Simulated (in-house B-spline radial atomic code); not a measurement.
**Excited states and polarisability of Fm⁷²⁺ by several methods**

Aim: excitation energies, oscillator strengths, polarisability and C6 of Fm⁷²⁺ by linear response on several mean fields, with the cost of each.

Method: linear response of a closed shell, each method with its own adiabatic kernel; non-relativistic; B-spline basis; no spin-orbit coupling, no double excitations; only terms of natural parity, (−1)^L, with L up to 3 are computed. Code: in-house B-spline radial atomic code version 1.

**1. What is computed**

```
element       : fermium (Z = 100)
charge        : +72
configuration : [Ar] 3d10
runs          : TDHF; PBE; BHandHLYP; B97-1; exchange-only LDA; ωB97X
```

Outer shells as boxes (Hund's rule):

Fm⁷²⁺
```
[Ar] core
3d [↑↓][↑↓][↑↓][↑↓][↑↓]
```

Rows of excitations, here in order of energy, give L, multiplicity, 0 for full response or 1 for Tamm-Dancoff, hole, particle, weight of that channel, energy (hartree) and multipole strength; threshold is minus the highest occupied level of the method. polarisability lists the dipole (1), quadrupole (2) and octupole (3) values; f_sum adds the dipole strengths of the shells that respond, at most the outer three principal shells; real and imaginary give α at real and imaginary frequencies.

**2. TDHF**

Settings of the run:

```ini
Z = 100
electrons = 28.0
configuration = [Ar] 3d10
hamiltonian = nr
method = hf
box_radius = 1.96
intervals = 49
```

Command:

```
> python run_td.py task.json out
```

The settings of every run stand in task.json; they run in order.

The program writes no log. Results of the run, from its result record (rounded, main fields):

```text
{
  "status": "converged",
  "c6 [hartree bohr^6]": 3.887855e-05,
  "f_sum": 27.9698,
  "imaginary [hartree, bohr^3]": {
    "u": [0.0, 18.7, 43.7, 74.8, 125.0, 187.0, 281.0, 437.0, 624.0, 936.0, 1560.0, 3120.0],
    "alpha": [0.000521128, 0.000515735, 0.000493086, 0.000447282, 0.000359044, 0.00026322, 0.000167328, 8.97005e-05, 5.06134e-05, 2.51562e-05, 9.94079e-06, 2.66953e-06]
  },
  "real [hartree, bohr^3]": {"omega": [15.1, 37.7, 60.3, 82.8, 105.0, 121.0, 136.0], "alpha": [0.000524711, 0.00054438, 0.000585535, 0.000659324, 0.000792545, 0.000969577, 0.00129948]},
  "excitations": [
    [2, 3, 0, "3d", "4s", 0.999, 145.639, 0.0],
    [2, 3, 1, "3d", "4s", 0.999, 145.641, 0.0],
    [2, 1, 0, "3d", "4s", 1.0, 145.794, 0.010702],
    [2, 1, 1, "3d", "4s", 1.0, 145.795, 0.010644],
    [1, 3, 0, "3d", "4p", 0.997, 150.108, 0.0],
    [1, 3, 1, "3d", "4p", 0.997, 150.11, 0.0],
    [3, 3, 0, "3d", "4p", 0.999, 150.316, 0.0],
    [3, 3, 1, "3d", "4p", 0.999, 150.317, 0.0],
    [3, 1, 0, "3d", "4p", 0.999, 150.466, 0.0012822],
    [3, 1, 1, "3d", "4p", 1.0, 150.467, 0.0012783],
    [1, 1, 0, "3d", "4p", 0.998, 150.626, 0.32882],
    [1, 1, 1, "3d", "4p", 0.998, 150.631, 0.32466],
    [0, 3, 0, "3d", "4d", 0.99, 157.565, 0.0],
    [0, 3, 1, "3d", "4d", 0.991, 157.569, 0.0],
    "... 82 more rows left out ..."
  ],
  "polarisability [au]": {"1": 0.0005211275, "2": 1.572418e-05, "3": 6.503901e-07},
  "threshold [hartree]": 339.3005,
  "highest [hartree]": ["3d", -339.3005],
  "lowest_empty [hartree]": -189.6803,
  "responding_from_n": 1,
  "orbital_gaps [hartree]": {"3d-4s": 149.6202, "3d-4p": 154.4558, "3d-4d": 162.5809, "3d-4f": 171.7579}
}
```

Wall time 0.6 s (1 thread of Intel Xeon Platinum 8375C at 2.90GHz (Ice Lake), shared host); peak memory 0.2 GiB.

The first dipole-allowed state is 3d→4p ¹P, 4098.7 eV (f = 0.329). Without spin-orbit coupling the levels of so heavy an atom are a model. α = 0.0005211 bohr³.

The same in eV, as far as full and Tamm-Dancoff orders agree and the box is not felt:

```
   state  weight  full (eV)  Tamm-Dancoff (eV)      f
3d→4s ³D    1.00     3963.1             3963.1      -
3d→4s ¹D    1.00     3967.2             3967.3      -
3d→4p ³P    1.00     4084.6             4084.7      -
3d→4p ³F    1.00     4090.3             4090.3      -
3d→4p ¹F    1.00     4094.4             4094.4      -
3d→4p ¹P    1.00     4098.7             4098.9  0.329
3d→4d ³S    0.99     4287.6             4287.7      -
3d→4d ³D    1.00     4307.2             4307.2      -
3d→4d ¹D    1.00     4316.4             4316.4      -
3d→4d ¹S    0.97     4390.4             4392.6      -
3p→4s ³P    0.99     4497.8             4497.8      -
3p→4s ¹P    0.99     4503.9             4503.9  0.619
3d→4f ³P    1.00     4532.4             4532.4      -
3d→4f ³F    1.00     4549.4             4549.4      -
```

**3. PBE**

The settings differ from step 2 so:

```diff
@@ -4,3 +4,3 @@
 hamiltonian = nr
-method = hf
+method = pbe,pbe
 box_radius = 1.96
```

From the record:

```text
{
  "status": "converged",
  "c6 [hartree bohr^6]": 3.91257e-05,
  "f_sum": 27.9698,
  "excitations": [
    [2, 3, 0, "3d", "4s", 1.0, 144.062, 0.0],
    [2, 3, 1, "3d", "4s", 1.0, 144.062, 0.0],
    [2, 1, 0, "3d", "4s", 1.0, 144.203, 0.0091315],
    [2, 1, 1, "3d", "4s", 1.0, 144.203, 0.0090768],
    [1, 3, 0, "3d", "4p", 1.0, 148.657, 0.0],
    [1, 3, 1, "3d", "4p", 1.0, 148.658, 0.0],
    [3, 3, 0, "3d", "4p", 1.0, 148.697, 0.0],
    [3, 3, 1, "3d", "4p", 1.0, 148.697, 0.0],
    "... 88 more rows left out ..."
  ],
  "polarisability [au]": {"1": 0.0005235778, "2": 1.587007e-05, "3": 6.588207e-07},
  "threshold [hartree]": 335.5434,
  "highest [hartree]": ["3d", -335.5434],
  "lowest_empty [hartree]": -191.4052,
  "orbital_gaps [hartree]": {"3d-4s": 144.1382, "3d-4p": 148.8112, "3d-4d": 156.794, "3d-4f": 165.8417}
}
```

Wall time 0.4 s (1 thread of Intel Xeon Platinum 8375C at 2.90GHz (Ice Lake), shared host); peak memory 0.2 GiB.

The first dipole-allowed state is 3d→4p ¹P, 4058.0 eV (f = 0.273). Without spin-orbit coupling the levels of so heavy an atom are a model. α = 0.0005236 bohr³.

**4. BHandHLYP**

The settings differ from step 3 so:

```diff
@@ -4,3 +4,3 @@
 hamiltonian = nr
-method = pbe,pbe
+method = bhandhlyp
 box_radius = 1.96
```

From the record:

```text
{
  "status": "converged",
  "c6 [hartree bohr^6]": 3.899939e-05,
  "f_sum": 27.9698,
  "excitations": [
    [2, 3, 0, "3d", "4s", 1.0, 144.417, 0.0],
    [2, 3, 1, "3d", "4s", 1.0, 144.418, 0.0],
    [2, 1, 0, "3d", "4s", 1.0, 144.601, 0.0095804],
    [2, 1, 1, "3d", "4s", 1.0, 144.602, 0.0095351],
    [1, 3, 0, "3d", "4p", 0.999, 148.98, 0.0],
    [1, 3, 1, "3d", "4p", 0.999, 148.981, 0.0],
    [3, 3, 0, "3d", "4p", 1.0, 149.102, 0.0],
    [3, 3, 1, "3d", "4p", 1.0, 149.103, 0.0],
    [3, 1, 0, "3d", "4p", 1.0, 149.297, 0.0012003],
    [3, 1, 1, "3d", "4p", 1.0, 149.298, 0.0011987],
    [1, 1, 0, "3d", "4p", 0.999, 149.538, 0.28657],
    [1, 1, 1, "3d", "4p", 0.999, 149.543, 0.28259],
    "... 84 more rows left out ..."
  ],
  "polarisability [au]": {"1": 0.000522334, "2": 1.57977e-05, "3": 6.547686e-07},
  "threshold [hartree]": 337.4523,
  "highest [hartree]": ["3d", -337.4523],
  "lowest_empty [hartree]": -191.0114,
  "orbital_gaps [hartree]": {"3d-4s": 146.4409, "3d-4p": 151.228, "3d-4d": 159.3755, "3d-4f": 168.656}
}
```

Run time: 0.6 s. Hardware: 1 thread of Intel Xeon Platinum 8375C at 2.90GHz (Ice Lake), shared host; peak memory 0.2 GiB.

Lowest ¹P state: 3d→4p ¹P at 4069.1 eV, oscillator strength 0.287. Without spin-orbit coupling the levels of so heavy an atom are a model. α = 0.0005223 bohr³.

**5. B97-1**

The settings differ from step 4 so:

```diff
@@ -4,3 +4,3 @@
 hamiltonian = nr
-method = bhandhlyp
+method = b97_1
 box_radius = 1.96
```

From the record:

```text
{
  "status": "converged",
  "c6 [hartree bohr^6]": 3.906361e-05,
  "f_sum": 27.9698,
  "excitations": [
    [2, 3, 0, "3d", "4s", 1.0, 144.453, 0.0],
    [2, 3, 1, "3d", "4s", 1.0, 144.454, 0.0],
    [2, 1, 0, "3d", "4s", 1.0, 144.591, 0.0094684],
    [2, 1, 1, "3d", "4s", 1.0, 144.592, 0.0094087],
    [1, 3, 0, "3d", "4p", 1.0, 149.033, 0.0],
    [1, 3, 1, "3d", "4p", 1.0, 149.034, 0.0],
    [3, 3, 0, "3d", "4p", 1.0, 149.1, 0.0],
    [3, 3, 1, "3d", "4p", 1.0, 149.1, 0.0],
    [3, 1, 0, "3d", "4p", 1.0, 149.237, 0.0011954],
    [3, 1, 1, "3d", "4p", 1.0, 149.237, 0.001192],
    [1, 1, 0, "3d", "4p", 0.999, 149.503, 0.28568],
    [1, 1, 1, "3d", "4p", 0.999, 149.508, 0.28145],
    "... 84 more rows left out ..."
  ],
  "polarisability [au]": {"1": 0.0005229539, "2": 1.583421e-05, "3": 6.566917e-07},
  "threshold [hartree]": 336.3688,
  "highest [hartree]": ["3d", -336.3688],
  "lowest_empty [hartree]": -191.0262,
  "orbital_gaps [hartree]": {"3d-4s": 145.3425, "3d-4p": 150.0534, "3d-4d": 158.0658, "3d-4f": 167.1313}
}
```

It took 0.7 s on 1 thread of Intel Xeon Platinum 8375C at 2.90GHz (Ice Lake), shared host; peak memory 0.2 GiB.

Lowest ¹P state: 3d→4p ¹P at 4068.2 eV, oscillator strength 0.286. Without spin-orbit coupling the levels of so heavy an atom are a model. α = 0.0005230 bohr³.

**6. exchange-only LDA**

The settings differ from step 5 so:

```diff
@@ -4,3 +4,3 @@
 hamiltonian = nr
-method = b97_1
+method = lda,
 box_radius = 1.96
```

From the record:

```text
{
  "status": "converged",
  "c6 [hartree bohr^6]": 3.916495e-05,
  "f_sum": 27.9698,
  "excitations": [
    [2, 3, 0, "3d", "4s", 1.0, 144.201, 0.0],
    [2, 3, 1, "3d", "4s", 1.0, 144.201, 0.0],
    [2, 1, 0, "3d", "4s", 1.0, 144.343, 0.009171],
    [2, 1, 1, "3d", "4s", 1.0, 144.344, 0.0091122],
    [1, 3, 0, "3d", "4p", 1.0, 148.739, 0.0],
    [1, 3, 1, "3d", "4p", 1.0, 148.74, 0.0],
    [3, 3, 0, "3d", "4p", 1.0, 148.797, 0.0],
    [3, 3, 1, "3d", "4p", 1.0, 148.797, 0.0],
    "... 88 more rows left out ..."
  ],
  "polarisability [au]": {"1": 0.0005239309, "2": 1.588565e-05, "3": 6.593788e-07},
  "threshold [hartree]": 335.3535,
  "highest [hartree]": ["3d", -335.3535],
  "lowest_empty [hartree]": -191.0785,
  "orbital_gaps [hartree]": {"3d-4s": 144.275, "3d-4p": 148.8977, "3d-4d": 156.8198, "3d-4f": 165.8306}
}
```

Wall time 0.4 s (1 thread of Intel Xeon Platinum 8375C at 2.90GHz (Ice Lake), shared host); peak memory 0.2 GiB.

The first dipole-allowed state is 3d→4p ¹P, 4060.4 eV (f = 0.277). Without spin-orbit coupling the levels of so heavy an atom are a model. α = 0.0005239 bohr³.

**7. ωB97X**

The settings differ from step 6 so:

```diff
@@ -4,3 +4,3 @@
 hamiltonian = nr
-method = lda,
+method = wb97x
 box_radius = 1.96
```

From the record:

```text
{
  "status": "converged",
  "c6 [hartree bohr^6]": 3.904483e-05,
  "f_sum": 27.9698,
  "excitations": [
    [2, 3, 0, "3d", "4s", 1.0, 144.913, 0.0],
    [2, 3, 1, "3d", "4s", 1.0, 144.914, 0.0],
    [2, 1, 0, "3d", "4s", 1.0, 145.05, 0.0097178],
    [2, 1, 1, "3d", "4s", 1.0, 145.051, 0.0096099],
    [1, 3, 0, "3d", "4p", 1.0, 149.473, 0.0],
    [1, 3, 1, "3d", "4p", 1.0, 149.475, 0.0],
    [3, 3, 0, "3d", "4p", 1.0, 149.531, 0.0],
    [3, 3, 1, "3d", "4p", 1.0, 149.533, 0.0],
    [3, 1, 0, "3d", "4p", 1.0, 149.666, 0.0012163],
    [3, 1, 1, "3d", "4p", 1.0, 149.667, 0.0012081],
    [1, 1, 0, "3d", "4p", 0.999, 149.939, 0.29838],
    [1, 1, 1, "3d", "4p", 0.999, 149.945, 0.2928],
    [0, 3, 0, "3d", "4d", 0.998, 157.033, 0.0],
    [0, 3, 1, "3d", "4d", 0.998, 157.038, 0.0],
    [2, 3, 0, "3d", "4d", 0.999, 157.446, 0.0],
    [2, 3, 1, "3d", "4d", 0.999, 157.447, 0.0],
    "... 80 more rows left out ..."
  ],
  "polarisability [au]": {"1": 0.0005227199, "2": 1.581343e-05, "3": 6.54814e-07},
  "threshold [hartree]": 336.3196,
  "highest [hartree]": ["3d", -336.3196],
  "lowest_empty [hartree]": -190.4109,
  "orbital_gaps [hartree]": {"3d-4s": 145.9087, "3d-4p": 150.6036, "3d-4d": 158.5599, "3d-4f": 167.425}
}
```

Wall time 0.8 s (1 thread of Intel Xeon Platinum 8375C at 2.90GHz (Ice Lake), shared host); peak memory 0.2 GiB.

Lowest ¹P state: 3d→4p ¹P at 4080.1 eV, oscillator strength 0.298. Without spin-orbit coupling the levels of so heavy an atom are a model. α = 0.0005227 bohr³.

**8. What came out**

| run | threshold (eV) | 3d→4p ¹P (eV) | 3d→4p ³P, Tamm-Dancoff (eV) | α (bohr³) | C6 (hartree bohr⁶) | time |
| --- | --- | --- | --- | --- | --- | --- |
| TDHF | 9232.8 | 4098.7 | 4084.7 | 0.0005211 | 3.888e-05 | 0.6 s |
| PBE | 9130.6 | 4058.0 | 4045.2 | 0.0005236 | 3.913e-05 | 0.4 s |
| BHandHLYP | 9182.5 | 4069.1 | 4054.0 | 0.0005223 | 3.900e-05 | 0.6 s |
| B97-1 | 9153.1 | 4068.2 | 4055.4 | 0.0005230 | 3.906e-05 | 0.7 s |
| exchange-only LDA | 9125.4 | 4060.4 | 4047.4 | 0.0005239 | 3.916e-05 | 0.4 s |
| ωB97X | 9151.7 | 4080.1 | 4067.4 | 0.0005227 | 3.904e-05 | 0.8 s |

What this shows: α runs from 0.000521 (TDHF) to 0.000524 bohr³ (exchange-only LDA). The semilocal functionals put the threshold at 9125.4 to 9130.6 eV, under Hartree-Fock's 9232.8 eV, through self-interaction. Relativity is absent, so for an element this heavy the values are those of a model, not of the real ion. Spin-orbit coupling is so strong here that each real term splits widely.
